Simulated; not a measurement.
Debugging a single point in a Gaussian basis of C3H10GeS, SMILES CCC[S][GeH3] (Python API).

Run as a notebook:

```python
from dataclasses import dataclass

import dft as az
from ase import Atoms
import numpy as np


@dataclass
class Options:
    basis_set: str = "def2-TZVP"
    xc: str = "pbe"
```

```python
settings = Options()

atoms = Atoms(["C", "C", "C", "S", "Ge", "H", "H", "H", "H", "H", "H", "H", "H", "H", "H"], positions=[
    (-4.18871, -0.67273, 0.02287),
    (-1.74835, 0.5722, -0.87531),
    (-0.07767, 1.32714, 1.36077),
    (2.78731, 2.90844, 0.26456),
    (4.93646, -0.63702, -0.48584),
    (-3.75899, -2.41107, 1.1187),
    (-5.36127, -1.19807, -1.6361),
    (-5.28455, 0.65308, 1.22623),
    (-2.22663, 2.27955, -2.00157),
    (-0.72092, -0.7727, -2.11514),
    (-1.12513, 2.67941, 2.57774),
    (0.40194, -0.34941, 2.53012),
    (4.92324, -2.32641, 1.90709),
    (3.73972, -2.09265, -2.7274),
    (7.70355, 0.04025, -1.16689),
])
system = az.Crystal.molecule_from_ase(atoms)

base = system.calculation().basis(gaussian=settings.basis_set).functional(settings.xc).forces()
rep = base.session().plan(threads=1).execute().report
```

    

```python
print("reference energy %16.6f eV" % rep["reference_energy_ev"])
print("total energy     %16.6f eV" % rep["free_energy_ev"])
print("occupied (up, down):", rep["n_occupied"], " virtual:", rep["n_virtual"], " frozen:", rep["n_frozen"])
```

    reference energy    -70564.228791 eV
    total energy        -70564.228791 eV
    occupied (up, down): [38, 38]  virtual: [200, 200]  frozen: 0

```python
state = rep["mean_field"]["state"]
print(f"mean field: {state['energy']['hartree']:.7f} Ha, <S^2> = {abs(state['spin_squared']):.4f}, stability: {state.get('stability', {}).get('kind')}")

symbols = [site.symbol for site in system.cartesian_sites]
forces = np.array(rep["forces_ev_ang"])
print("largest force", round(float(np.linalg.norm(forces, axis=1).max()), 4), "eV/A, rms", round(float(np.sqrt((forces ** 2).mean())), 4))
```

    mean field: -2593.1875779 Ha, <S^2> = 0.0000, stability: minimum
    largest force 2.7243 eV/A, rms 1.2247

```python
charges = rep["charge_distribution"]
print("dipole moment", round(4.803205 * float(np.linalg.norm(charges["dipole_moment_e_ang"])), 3), "D")
print("Mulliken:", [(s, round(q, 3)) for s, q in zip(symbols, charges["mulliken_charges_e"])])
```

    dipole moment 1.604 D
    Mulliken: [('C', -0.174), ('C', -0.066), ('C', -0.084), ('S', -0.166), ('Ge', 0.381), ('H', 0.051), ('H', 0.052), ('H', 0.053), ('H', 0.042), ('H', 0.033), ('H', 0.05), ('H', 0.04), ('H', -0.071), ('H', -0.07), ('H', -0.072)]

The session ran to its end, but the result can't be trusted. Why?

The fault: lengths in bohr are read as angstrom. The correction:

```diff
--- before
+++ after
@@
 atoms = Atoms(["C", "C", "C", "S", "Ge", "H", "H", "H", "H", "H", "H", "H", "H", "H", "H"], positions=[
-    (-4.18871, -0.67273, 0.02287),
-    (-1.74835, 0.5722, -0.87531),
-    (-0.07767, 1.32714, 1.36077),
-    (2.78731, 2.90844, 0.26456),
-    (4.93646, -0.63702, -0.48584),
-    (-3.75899, -2.41107, 1.1187),
-    (-5.36127, -1.19807, -1.6361),
-    (-5.28455, 0.65308, 1.22623),
-    (-2.22663, 2.27955, -2.00157),
-    (-0.72092, -0.7727, -2.11514),
-    (-1.12513, 2.67941, 2.57774),
-    (0.40194, -0.34941, 2.53012),
-    (4.92324, -2.32641, 1.90709),
-    (3.73972, -2.09265, -2.7274),
-    (7.70355, 0.04025, -1.16689),
+    (-2.2166, -0.356, 0.0121),
+    (-0.9252, 0.3028, -0.4632),
+    (-0.0411, 0.7023, 0.7201),
+    (1.475, 1.5391, 0.14),
+    (2.6123, -0.3371, -0.2571),
+    (-1.9892, -1.2759, 0.592),
+    (-2.8371, -0.634, -0.8658),
+    (-2.7965, 0.3456, 0.6489),
+    (-1.1783, 1.2063, -1.0592),
+    (-0.3815, -0.4089, -1.1193),
+    (-0.5954, 1.4179, 1.3641),
+    (0.2127, -0.1849, 1.3389),
+    (2.6053, -1.2311, 1.0092),
+    (1.979, -1.1074, -1.4433),
+    (4.0766, 0.0213, -0.6175),
 ])
```

Notebook, run cell by cell (the value of a cell's last expression is shown):

(earlier cells as before)

In [2]:
```python
settings = Options()

atoms = Atoms(["C", "C", "C", "S", "Ge", "H", "H", "H", "H", "H", "H", "H", "H", "H", "H"], positions=[
    (-2.2166, -0.356, 0.0121),
    (-0.9252, 0.3028, -0.4632),
    (-0.0411, 0.7023, 0.7201),
    (1.475, 1.5391, 0.14),
    (2.6123, -0.3371, -0.2571),
    (-1.9892, -1.2759, 0.592),
    (-2.8371, -0.634, -0.8658),
    (-2.7965, 0.3456, 0.6489),
    (-1.1783, 1.2063, -1.0592),
    (-0.3815, -0.4089, -1.1193),
    (-0.5954, 1.4179, 1.3641),
    (0.2127, -0.1849, 1.3389),
    (2.6053, -1.2311, 1.0092),
    (1.979, -1.1074, -1.4433),
    (4.0766, 0.0213, -0.6175),
])
system = az.Crystal.molecule_from_ase(atoms)

base = system.calculation().basis(gaussian=settings.basis_set).functional(settings.xc).forces()
rep = base.session().plan(threads=1).execute().report
```

In [3]:
```python
print("reference energy %16.6f eV" % rep["reference_energy_ev"])
print("total energy     %16.6f eV" % rep["free_energy_ev"])
print("occupied (up, down):", rep["n_occupied"], " virtual:", rep["n_virtual"], " frozen:", rep["n_frozen"])
```
```text
reference energy    -70611.710872 eV
total energy        -70611.710872 eV
occupied (up, down): [38, 38]  virtual: [200, 200]  frozen: 0
```

In [4]:
```python
state = rep["mean_field"]["state"]
print(f"mean field: {state['energy']['hartree']:.7f} Ha, <S^2> = {abs(state['spin_squared']):.4f}, stability: {state.get('stability', {}).get('kind')}")

symbols = [site.symbol for site in system.cartesian_sites]
forces = np.array(rep["forces_ev_ang"])
print("largest force", round(float(np.linalg.norm(forces, axis=1).max()), 4), "eV/A, rms", round(float(np.sqrt((forces ** 2).mean())), 4))
```
```text
mean field: -2594.9325122 Ha, <S^2> = 0.0000, stability: minimum
largest force 0.4791 eV/A, rms 0.1906
```

In [5]:
```python
charges = rep["charge_distribution"]
print("dipole moment", round(4.803205 * float(np.linalg.norm(charges["dipole_moment_e_ang"])), 3), "D")
print("Mulliken:", [(s, round(q, 3)) for s, q in zip(symbols, charges["mulliken_charges_e"])])
```
```text
dipole moment 1.49 D
Mulliken: [('C', -0.35), ('C', -0.155), ('C', -0.185), ('S', -0.222), ('Ge', 0.099), ('H', 0.11), ('H', 0.122), ('H', 0.11), ('H', 0.105), ('H', 0.1), ('H', 0.122), ('H', 0.123), ('H', 0.004), ('H', 0.004), ('H', 0.013)]
```

Notes:
- Total energies depend on the basis set; only differences at equal settings carry meaning.
- The geometry is a force-field or estimated start, not a minimum of this method, and the basis set is short of its limit.
- Finished in 9.9 s on 1 thread of AMD EPYC 7R43 64-Core Processor (Zen 3) (shared host), peak memory 0.42 GiB.

(Lines on the test bed's own set-up are left out of the output.)
